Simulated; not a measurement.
**C2H2FSi: vertical energies of changing the electron count from a Python script**

Aim: vertical energies of changing the electron count, for C2H2FSi, run from a script. SMILES: C#C[SiH]F.

All numbers are computed with an electronic-structure code, driven from Python. Level of theory: r2SCAN+D3(BJ)/def2-SVPD.

## Step 1: The system

Bond lengths: C1–C2 1.203 Å, C2–Si3 1.857 Å, Si3–F4 1.549 Å, C1–H5 1.085 Å, Si3–H6 1.488 Å. Angles: C1–C2–Si3 177.6°, C2–C1–H5 173.2°, C2–Si3–F4 110.4°, C2–Si3–H6 112.0°, F4–Si3–H6 111.1°.

The script holds or builds the structure itself.

## Step 2: The script

c2h2fsi_ip.py reads:

```python
'''Removing and adding an electron on C2H2FSi at fixed geometry.'''

import dft as az

BASIS_SET = 'def2-SVPD'
XC = 'r2SCAN'
DISPERSION = 'd3bj'


def total_energy(molecule, charge=0, unpaired=0):
    calc = (
        molecule.calculation()
        .basis(gaussian=BASIS_SET)
        .functional(XC, dispersion=DISPERSION)
        .scf(lower_state_search='off')
    )
    if charge:
        calc = calc.charge(charge)
    if unpaired:
        calc = calc.spin('collinear', total=unpaired)
    return calc.run(threads=1, backend='cpu').report['free_energy_ev']

GEOMETRY = '''
C     0.16110   -0.71670   -1.60320
C     0.19840   -0.22380   -0.50610
Si    0.30360    0.47980    1.20920
F    -0.47870   -0.41110    2.20570
H     0.02850   -1.08180   -2.61590
H    -0.17080    1.88950    1.26410
'''

system = az.Crystal.molecule()
for line in GEOMETRY.strip().splitlines():
    symbol, *xyz = line.split()
    system = system.atom(symbol, [float(v) for v in xyz])

# delta-SCF style differences, no relaxation
parent = total_energy(system, 0, 1)
cation = total_energy(system, 1, 0)
print(f'E(N)   = {parent:.5f} eV')
print(f'E(N-1) = {cation:.5f} eV  (0 unpaired)')
print(f'vertical ionisation energy {cation - parent:.3f} eV')
anion = total_energy(system, -1, 0)
print(f'E(N+1) = {anion:.5f} eV  (0 unpaired)')
print(f'vertical electron affinity {parent - anion:.3f} eV' + ('' if anion < parent else ' (unbound in this basis)'))
print(f'fundamental gap IP - EA = {cation + anion - 2 * parent:.3f} eV')
```

## Step 3: What the engine is handed

The engine receives this input (first run):

```yaml
crystal:
  periodic: [false, false, false]
  atoms:
    - { symbol: C, position_ang: [0.1611, -0.7167, -1.6032] }
    - { symbol: C, position_ang: [0.1984, -0.2238, -0.5061] }
    - { symbol: Si, position_ang: [0.3036, 0.4798, 1.2092] }
    - { symbol: F, position_ang: [-0.4787, -0.4111, 2.2057] }
    - { symbol: H, position_ang: [0.0285, -1.0818, -2.6159] }
    - { symbol: H, position_ang: [-0.1708, 1.8895, 1.2641] }
basis:
  gaussian:
    orbitals: def2-SVPD
hamiltonian:
  xc: r2scan
  dispersion: d3bj
magnetization:
  spin_polarized: true
  initial_magnetization: 1.0
scf:
  lower_state_search: "off"
```

## Step 4: Running it

Run with:

```
$ python c2h2fsi_ip.py
```

Log:

```text
DeckWarning: the engine holds no damping parameters fitted to this dispersion correction and functional, so the run takes those fitted to r2scan beside the three-body term, which d3bj leaves out (hamiltonian.dispersion, under Limitations)
E(N)   = -12690.06731 eV
E(N-1) = -12681.48800 eV  (0 unpaired)
vertical ionisation energy 8.579 eV
E(N+1) = -12690.75440 eV  (0 unpaired)
vertical electron affinity 0.687 eV
fundamental gap IP - EA = 7.892 eV
```

(Warnings from the package without file and line.)

It took 11 s on 1 thread of Arm Neoverse V1, shared host; peak memory 0.17 GiB.

## Step 5: Inputs of later runs

The engine's inputs for the other runs:

Run 2, against run 1:

```diff
@@ -16,3 +16 @@
-magnetization:
-  spin_polarized: true
-  initial_magnetization: 1.0
+total_charge: 1.0
```

Run 3, against run 1:

```diff
@@ -16,3 +16 @@
-magnetization:
-  spin_polarized: true
-  initial_magnetization: 1.0
+total_charge: -1.0
```

## Step 6: Run by run

One row for each of the 3 runs:

| run | system | unpaired or total moment | energy (eV) | <S²> | SCF cycles | CPU time (s) |
| --- | --- | --- | --- | --- | --- | --- |
| 1 | C2H2FSi | 1 | -12690.0673 | 0.76 | 23 | 5 |
| 2 | C2H2FSi, charge +1 | not set | -12681.4880 | 0.00 | 18 | 2.5 |
| 3 | C2H2FSi, charge -1 | not set | -12690.7544 | 0.00 | 20 | 2.8 |

Totals carry meaning only in balanced differences at one level of theory.

## Step 7: Outcome

| quantity | value |
| --- | --- |
| vertical ionisation energy | 8.579 eV |
| vertical electron affinity | 0.687 eV |
| runs compared | 3 |

In words: The ionisation energy is a difference of two total energies at the neutral geometry. The anion lies below the neutral molecule at this geometry. At this unrelaxed geometry removing an electron costs 8.58 eV and adding one releases 0.69 eV. Notes:
- The geometry is a force-field or estimated start, not a minimum of this method, and the basis set is short of its limit. All parts are taken at fixed geometry, without zero-point energy. At an unrelaxed start these energies can be a whole eV from those at the minimum, and a small affinity can change sign.
- The species is open-shell (spin multiplicity 2).
- Only the spin states typed were run; another state of an ion can lie lower, by up to an eV or two.
- A dispersion term here runs with damping parameters fitted for another variant or functional.
